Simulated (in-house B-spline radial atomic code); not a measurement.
# Eu³⁺: a fraction of an electron removed from 4d, part 2 of 2

How does the M06-2X energy of Eu³⁺ change when part of an electron is removed from 4d?

Calculated with an in-house B-spline radial atomic code; scalar-relativistic (X2C) M06-2X, spin-polarised. How does the M06-2X energy of Eu³⁺ change when part of an electron is removed from 4d? Earlier steps stand in the parts before.

### Step 8. 0.57 electron removed from 4d

Settings, as recorded:

```ini
Z = 63
electrons = 59.43
configuration = [Kr] 4d9.43 4f6 5s2 5p6
hamiltonian = x2c
method = m062x
spin_polarised = True
nucleus = fermi
rms_radius = 5.1115
mass_number = 153
atomic_mass = 152.921236789
speed_of_light = 137.035999084
```

Main fields:

```text
status: converged
warnings: ["states collapsed into the nucleus by a negative tau potential were left out of the aufbau"]
scf [iteration, energy, orbital gradient]:
  - [1, -10839.1946362, 0.237]
  - [2, -10839.212743, 0.00409]
  - [3, -10839.2128722, 0.00208]
  - [4, -10839.2128924, 0.0013]
  - [5, -10839.2129024, 0.000322]
  - [6, -10839.2129029, 7.01e-05]
  - [7, -10839.212903, 2.45e-05]
  - [8, -10839.212903, 2.63e-05]
  - [9, -10839.212903, 4.21e-05]
  - [10, -10839.212903, 4.66e-05]
  - [11, -10839.212903, 1.96e-05]
  - [12, -10839.212903, 4.43e-05]
  - [13, -10839.212903, 6.47e-05]
  - [14, -10839.212903, 2.33e-05]
  - [15, -10839.212903, 1.6e-05]
  - [16, -10839.212903, 1.29e-05]
  - [17, -10839.212903, 1.94e-05]
  - [18, -10839.2129029, 4.62e-05]
  - [19, -10839.212903, 1.63e-05]
  - [20, -10839.212903, 2.49e-05]
  - [21, -10839.212903, 1.9e-05]
  - [22, -10839.2129029, 4.18e-05]
  - [23, -10839.212903, 6.3e-05]
  - [24, -10839.2129021, 0.000105]
  - [25, -10839.212903, 4.63e-05]
  - [26, -10839.212903, 8.56e-05]
  - [27, -10839.212903, 5.72e-05]
  - [28, -10839.212903, 9.62e-05]
  - [29, -10839.212903, 0.000101]
  - [30, -10839.212903, 2.2e-05]
  - [31, -10839.2129029, 4.31e-05]
  - [32, -10839.2129024, 9.42e-05]
  - [33, -10839.212903, 1.71e-05]
  - [34, -10839.2129026, 7.43e-05]
  - [35, -10839.212903, 0.000112]
  - [36, -10839.212903, 7.22e-05]
  - [37, -10839.212903, 9.97e-05]
  - [38, -10839.212903, 5.03e-05]
  - [39, -10839.212903, 4.27e-05]
  - [40, -10839.212903, 6.05e-05]
  - [41, -10839.212903, 5.47e-05]
  - [42, -10839.2129031, 2.5e-05]
  - [43, -10839.2129031, 1.68e-05]
  - [44, -10839.2129031, 2.12e-05]
  - [45, -10839.2129031, 5.65e-06]
  - [46, -10839.2129031, 1.52e-06]
  - [47, -10839.2129031, 8.25e-07]
  - [48, -10839.2129031, 1.07e-07]
energy [hartree]: {"total": -10839.2129031, "kinetic": 11790.6377585, "nuclear": -26514.2900117, "coulomb": 4129.39208409, "exact_exchange": -129.417760555, "xc": -115.534973359}
orbitals [hartree, bohr; first row names the columns]:
  - ["name", "occ", "eps", "<r>"]
  - ["1s up", 1.0, -1784.1379, 0.021618]
  - ["1s down", 1.0, -1784.1369, 0.021618]
  - ["2s up", 1.0, -296.302, 0.094514]
  - ["2s down", 1.0, -296.28745, 0.094512]
  - ["2p up", 3.0, -264.80325, 0.083485]
  - ["2p down", 3.0, -264.78802, 0.083481]
  - ["3s up", 1.0, -67.373361, 0.24955]
  - ["3s down", 1.0, -67.244759, 0.24917]
  - ["3p up", 3.0, -57.47892, 0.24766]
  - ["3p down", 3.0, -57.340722, 0.24717]
  - ["3d up", 5.0, -43.928774, 0.22593]
  - ["3d down", 5.0, -43.790208, 0.2253]
  - ["4s up", 1.0, -15.161733, 0.56551]
  - ["4s down", 1.0, -14.892909, 0.56515]
  - ["4p up", 3.0, -11.854921, 0.59729]
  - ["4p down", 3.0, -11.550051, 0.59671]
  - ["4d up", 5.0, -7.1408555, 0.64985]
  - ["4d down", 4.43, -6.6990891, 0.65051]
  - ["4f up", 6.0, -1.9150497, 0.82305]
  - ["5s up", 1.0, -3.3523582, 1.32]
  - ["5s down", 1.0, -3.1763699, 1.3487]
  - ["5p up", 3.0, -2.4064879, 1.4929]
  - ["5p down", 3.0, -2.277357, 1.5385]
sum_r [bohr^k]: {"-1": 431.8307, "1": 32.51723, "2": 33.61581}
energy_minus_base [hartree]: 3.71159042
```

Run time: 1.2 s. Hardware: 1 thread, shared host.

### Step 9. 0.74 electron removed from 4d

The settings differ from step 8 so:

```diff
@@ -1,4 +1,4 @@
 Z = 63
-electrons = 59.43
-configuration = [Kr] 4d9.43 4f6 5s2 5p6
+electrons = 59.26
+configuration = [Kr] 4d9.26 4f6 5s2 5p6
 hamiltonian = x2c
```

Main fields:

```text
status: converged
warnings: ["states collapsed into the nucleus by a negative tau potential were left out of the aufbau"]
scf [iteration, energy, orbital gradient]:
  - [1, -10838.046054, 0.237]
  - [2, -10838.064152, 0.00405]
  - [3, -10838.0642573, 0.00199]
  - [4, -10838.064276, 0.00123]
  - [5, -10838.0642136, 0.00131]
  - [6, -10838.0642842, 0.000186]
  - [7, -10838.0642854, 6.34e-05]
  - [8, -10838.0642856, 2.92e-05]
  - [9, -10838.0642856, 3.16e-05]
  - [10, -10838.0642856, 9.9e-06]
  - [11, -10838.0642856, 7.8e-06]
  - [12, -10838.0642856, 3.77e-06]
  - [13, -10838.0642856, 4.09e-06]
  - [14, -10838.0642856, 8.27e-06]
  - [15, -10838.0642856, 4.83e-06]
  - [16, -10838.0642856, 2.59e-06]
  - [17, -10838.0642856, 9.14e-07]
  - [18, -10838.0642856, 9.8e-08]
energy [hartree]: {"total": -10838.0642856, "kinetic": 11789.544124, "nuclear": -26503.2698589, "coulomb": 4120.39589231, "exact_exchange": -129.282785935, "xc": -115.451657081}
orbitals [hartree, bohr; first row names the columns]:
  - ["name", "occ", "eps", "<r>"]
  - ["1s up", 1.0, -1784.3154, 0.021618]
  - ["1s down", 1.0, -1784.3144, 0.021618]
  - ["2s up", 1.0, -296.48238, 0.094514]
  - ["2s down", 1.0, -296.46412, 0.094511]
  - ["2p up", 3.0, -264.98397, 0.083484]
  - ["2p down", 3.0, -264.96454, 0.08348]
  - ["3s up", 1.0, -67.540398, 0.24955]
  - ["3s down", 1.0, -67.406658, 0.24915]
  - ["3p up", 3.0, -57.646341, 0.24765]
  - ["3p down", 3.0, -57.502809, 0.24715]
  - ["3d up", 5.0, -44.098679, 0.22591]
  - ["3d down", 5.0, -43.953069, 0.22528]
  - ["4s up", 1.0, -15.318358, 0.5652]
  - ["4s down", 1.0, -15.032667, 0.56485]
  - ["4p up", 3.0, -12.009676, 0.5968]
  - ["4p down", 3.0, -11.684878, 0.59629]
  - ["4d up", 5.0, -7.2925208, 0.64872]
  - ["4d down", 4.26, -6.8143908, 0.64987]
  - ["4f up", 6.0, -2.0559597, 0.81367]
  - ["5s up", 1.0, -3.4609862, 1.3136]
  - ["5s down", 1.0, -3.2815946, 1.3424]
  - ["5p up", 3.0, -2.506612, 1.4826]
  - ["5p down", 3.0, -2.3750619, 1.5275]
sum_r [bohr^k]: {"-1": 431.656, "1": 32.26176, "2": 33.11336}
energy_minus_base [hartree]: 4.86020785
```

Run time: 0.53 s. Hardware: 1 thread, shared host.

### Step 10. 0.78 electron removed from 4d

The settings differ from step 9 so:

```diff
@@ -1,4 +1,4 @@
 Z = 63
-electrons = 59.26
-configuration = [Kr] 4d9.26 4f6 5s2 5p6
+electrons = 59.22
+configuration = [Kr] 4d9.22 4f6 5s2 5p6
 hamiltonian = x2c
```

Main fields:

```text
status: converged
warnings: ["states collapsed into the nucleus by a negative tau potential were left out of the aufbau"]
scf [iteration, energy, orbital gradient]:
  - [1, -10837.7729357, 0.237]
  - [2, -10837.7910335, 0.00404]
  - [3, -10837.7911342, 0.00197]
  - [4, -10837.7911526, 0.00122]
  - [5, -10837.7911615, 0.000295]
  - [6, -10837.7911619, 6.42e-05]
  - [7, -10837.7911617, 5.29e-05]
  - [8, -10837.7911602, 0.000103]
  - [9, -10837.7911619, 3.18e-05]
  - [10, -10837.7911619, 2.13e-05]
  - [11, -10837.7911619, 1.53e-05]
  - [12, -10837.7911619, 3.39e-05]
  - [13, -10837.791162, 2.24e-05]
  - [14, -10837.791162, 1.92e-05]
  - [15, -10837.791161, 0.000112]
  - [16, -10837.7911616, 7.93e-05]
  - [17, -10837.7911619, 5.57e-05]
  - [18, -10837.791162, 5.18e-05]
  - [19, -10837.791162, 5.34e-05]
  - [20, -10837.791162, 5.53e-05]
  - [21, -10837.7911619, 5.68e-05]
  - [22, -10837.7911619, 5.31e-05]
  - [23, -10837.7911605, 0.000126]
  - [24, -10837.7911618, 7.94e-05]
  - [25, -10837.7911619, 5.73e-05]
  - [26, -10837.7911619, 1.21e-05]
  - [27, -10837.791162, 2.07e-05]
  - [28, -10837.791162, 2.44e-05]
  - [29, -10837.7911615, 0.000106]
  - [30, -10837.791162, 3.36e-05]
  - [31, -10837.791162, 3.01e-05]
  - [32, -10837.791162, 9.64e-06]
  - [33, -10837.791162, 6.06e-06]
  - [34, -10837.791162, 2.95e-06]
  - [35, -10837.791162, 2.86e-06]
  - [36, -10837.791162, 1.31e-06]
  - [37, -10837.791162, 8.42e-07]
  - [38, -10837.791162, 8.21e-07]
  - [39, -10837.791162, 4.92e-07]
energy [hartree]: {"total": -10837.791162, "kinetic": 11789.2841314, "nuclear": -26500.6561469, "coulomb": 4118.26423238, "exact_exchange": -129.251506594, "xc": -115.431872383}
orbitals [hartree, bohr; first row names the columns]:
  - ["name", "occ", "eps", "<r>"]
  - ["1s up", 1.0, -1784.3575, 0.021618]
  - ["1s down", 1.0, -1784.3565, 0.021618]
  - ["2s up", 1.0, -296.52517, 0.094513]
  - ["2s down", 1.0, -296.50603, 0.094511]
  - ["2p up", 3.0, -265.02684, 0.083484]
  - ["2p down", 3.0, -265.00641, 0.08348]
  - ["3s up", 1.0, -67.580051, 0.24954]
  - ["3s down", 1.0, -67.445105, 0.24915]
  - ["3p up", 3.0, -57.686083, 0.24765]
  - ["3p down", 3.0, -57.5413, 0.24714]
  - ["3d up", 5.0, -44.139006, 0.22591]
  - ["3d down", 5.0, -43.99174, 0.22527]
  - ["4s up", 1.0, -15.355516, 0.56513]
  - ["4s down", 1.0, -15.065867, 0.56478]
  - ["4p up", 3.0, -12.046387, 0.59668]
  - ["4p down", 3.0, -11.716907, 0.59619]
  - ["4d up", 5.0, -7.3284932, 0.64845]
  - ["4d down", 4.22, -6.8418071, 0.64971]
  - ["4f up", 6.0, -2.089429, 0.81155]
  - ["5s up", 1.0, -3.4867325, 1.3121]
  - ["5s down", 1.0, -3.3065292, 1.3409]
  - ["5p up", 3.0, -2.5303553, 1.4801]
  - ["5p down", 3.0, -2.398227, 1.525]
sum_r [bohr^k]: {"-1": 431.6146, "1": 32.20235, "2": 32.99776}
energy_minus_base [hartree]: 5.13333146
```

It took 0.97 s on 1 thread, shared host.

### Step 11. 0.9 electron removed from 4d

The settings differ from step 10 so:

```diff
@@ -1,4 +1,4 @@
 Z = 63
-electrons = 59.22
-configuration = [Kr] 4d9.22 4f6 5s2 5p6
+electrons = 59.1
+configuration = [Kr] 4d9.1 4f6 5s2 5p6
 hamiltonian = x2c
```

Main fields:

```text
status: converged
warnings: ["states collapsed into the nucleus by a negative tau potential were left out of the aufbau"]
scf [iteration, energy, orbital gradient]:
  - [1, -10836.9469645, 0.237]
  - [2, -10836.965067, 0.00401]
  - [3, -10836.9651554, 0.0019]
  - [4, -10836.9651729, 0.00117]
  - [5, -10836.9651812, 0.000279]
  - [6, -10836.9651816, 6.11e-05]
  - [7, -10836.9651817, 4.11e-05]
  - [8, -10836.9651817, 1.38e-05]
  - [9, -10836.9651817, 1.85e-06]
  - [10, -10836.9651817, 7.51e-07]
  - [11, -10836.9651817, 1.72e-07]
energy [hartree]: {"total": -10836.9651818, "kinetic": 11788.4979829, "nuclear": -26492.7688008, "coulomb": 4111.83654238, "exact_exchange": -129.158784033, "xc": -115.372122222}
orbitals [hartree, bohr; first row names the columns]:
  - ["name", "occ", "eps", "<r>"]
  - ["1s up", 1.0, -1784.4846, 0.021618]
  - ["1s down", 1.0, -1784.4835, 0.021618]
  - ["2s up", 1.0, -296.65431, 0.094513]
  - ["2s down", 1.0, -296.63253, 0.09451]
  - ["2p up", 3.0, -265.15621, 0.083484]
  - ["2p down", 3.0, -265.13279, 0.083479]
  - ["3s up", 1.0, -67.699788, 0.24954]
  - ["3s down", 1.0, -67.56123, 0.24913]
  - ["3p up", 3.0, -57.806086, 0.24764]
  - ["3p down", 3.0, -57.657554, 0.24712]
  - ["3d up", 5.0, -44.260761, 0.22589]
  - ["3d down", 5.0, -44.108532, 0.22526]
  - ["4s up", 1.0, -15.467664, 0.5649]
  - ["4s down", 1.0, -15.166164, 0.56456]
  - ["4p up", 3.0, -12.157176, 0.59633]
  - ["4p down", 3.0, -11.813667, 0.59588]
  - ["4d up", 5.0, -7.4370445, 0.64764]
  - ["4d down", 4.1, -6.9246871, 0.64924]
  - ["4f up", 6.0, -2.1905354, 0.80536]
  - ["5s up", 1.0, -3.564387, 1.3077]
  - ["5s down", 1.0, -3.3817244, 1.3365]
  - ["5p up", 3.0, -2.6019981, 1.473]
  - ["5p down", 3.0, -2.4681157, 1.5174]
sum_r [bohr^k]: {"-1": 431.4895, "1": 32.02567, "2": 32.65662}
energy_minus_base [hartree]: 5.95931172
```

Run time: 0.36 s. Hardware: 1 thread, shared host.

### Step 12. 1 electron removed from 4d

The settings differ from step 11 so:

```diff
@@ -1,4 +1,4 @@
 Z = 63
-electrons = 59.1
-configuration = [Kr] 4d9.1 4f6 5s2 5p6
+electrons = 59.0
+configuration = [Kr] 4d9 4f6 5s2 5p6
 hamiltonian = x2c
```

Main fields:

```text
status: converged
warnings: ["states collapsed into the nucleus by a negative tau potential were left out of the aufbau"]
scf [iteration, energy, orbital gradient]:
  - [1, -10836.2510133, 0.238]
  - [2, -10836.2691248, 0.00399]
  - [3, -10836.2692048, 0.00185]
  - [4, -10836.2692216, 0.00114]
  - [5, -10836.2692295, 0.000266]
  - [6, -10836.2692299, 5.87e-05]
  - [7, -10836.2692299, 5.24e-05]
  - [8, -10836.26923, 5.23e-05]
  - [9, -10836.26923, 4.91e-05]
  - [10, -10836.2692299, 6.81e-05]
  - [11, -10836.26923, 5.36e-06]
  - [12, -10836.26923, 3.24e-06]
  - [13, -10836.26923, 2e-06]
  - [14, -10836.26923, 1.04e-06]
  - [15, -10836.26923, 2.33e-06]
  - [16, -10836.26923, 1.38e-06]
  - [17, -10836.26923, 3.36e-06]
  - [18, -10836.26923, 7.68e-07]
  - [19, -10836.26923, 3.63e-07]
energy [hartree]: {"total": -10836.26923, "kinetic": 11787.8357091, "nuclear": -26486.1440385, "coulomb": 4106.44380042, "exact_exchange": -129.082810104, "xc": -115.321890887}
orbitals [hartree, bohr; first row names the columns]:
  - ["name", "occ", "eps", "<r>"]
  - ["1s up", 1.0, -1784.5913, 0.021618]
  - ["1s down", 1.0, -1784.5902, 0.021618]
  - ["2s up", 1.0, -296.76278, 0.094512]
  - ["2s down", 1.0, -296.7388, 0.09451]
  - ["2p up", 3.0, -265.26488, 0.083483]
  - ["2p down", 3.0, -265.23897, 0.083478]
  - ["3s up", 1.0, -67.800441, 0.24953]
  - ["3s down", 1.0, -67.658878, 0.24912]
  - ["3p up", 3.0, -57.906958, 0.24763]
  - ["3p down", 3.0, -57.755308, 0.24711]
  - ["3d up", 5.0, -44.363094, 0.22588]
  - ["3d down", 5.0, -44.206732, 0.22525]
  - ["4s up", 1.0, -15.561875, 0.56471]
  - ["4s down", 1.0, -15.250523, 0.56438]
  - ["4p up", 3.0, -12.250236, 0.59603]
  - ["4p down", 3.0, -11.895052, 0.59562]
  - ["4d up", 5.0, -7.5282137, 0.64697]
  - ["4d down", 4.0, -6.9944563, 0.64884]
  - ["4f up", 6.0, -2.2755749, 0.80039]
  - ["5s up", 1.0, -3.6295656, 1.304]
  - ["5s down", 1.0, -3.4448264, 1.3328]
  - ["5p up", 3.0, -2.6621651, 1.4671]
  - ["5p down", 3.0, -2.5268003, 1.5112]
sum_r [bohr^k]: {"-1": 431.3845, "1": 31.88012, "2": 32.37857}
energy_minus_base [hartree]: 6.65526347
```

It took 0.54 s on 1 thread, shared host.

### Step 13. The energy along the path

The summary covers parts 1 to 2.

| fraction | energy change (eV) | less the straight line (eV) | level 4d down (eV) | sum of <r²> (bohr²) |
| --- | --- | --- | --- | --- |
| 0 | 0.0000 | 0.0000 | -172.20 | 35.453 |
| 0.02 | 3.4475 | -0.1745 | -172.54 | 35.384 |
| 0.23 | 40.0627 | -1.5901 | -176.19 | 34.680 |
| 0.32 | 55.9912 | -1.9605 | -177.78 | 34.390 |
| 0.47 | 82.8595 | -2.2570 | -180.47 | 33.920 |
| 0.5 | 88.2818 | -2.2676 | -181.02 | 33.828 |
| 0.57 | 100.9975 | -2.2289 | -182.29 | 33.616 |
| 0.74 | 132.2530 | -1.7602 | -185.43 | 33.113 |
| 0.78 | 139.6851 | -1.5721 | -186.18 | 32.998 |
| 0.9 | 162.1611 | -0.8279 | -188.43 | 32.657 |
| 1 | 181.0989 | 0.0000 | -190.33 | 32.379 |

From fraction 0 to 1 the energy changes by 181.099 eV. It sags under the straight line by up to 2.27 eV (at 0.5). Slater's transition state, the slope from the orbital energy at fraction 0.5 (Janak's theorem), gives 181.016 eV for the whole step. Here exact exchange is taken at spherical fractional occupations, which leaves self-interaction in open p, d and f shells; that spoils the energies somewhat, at whole numbers too.
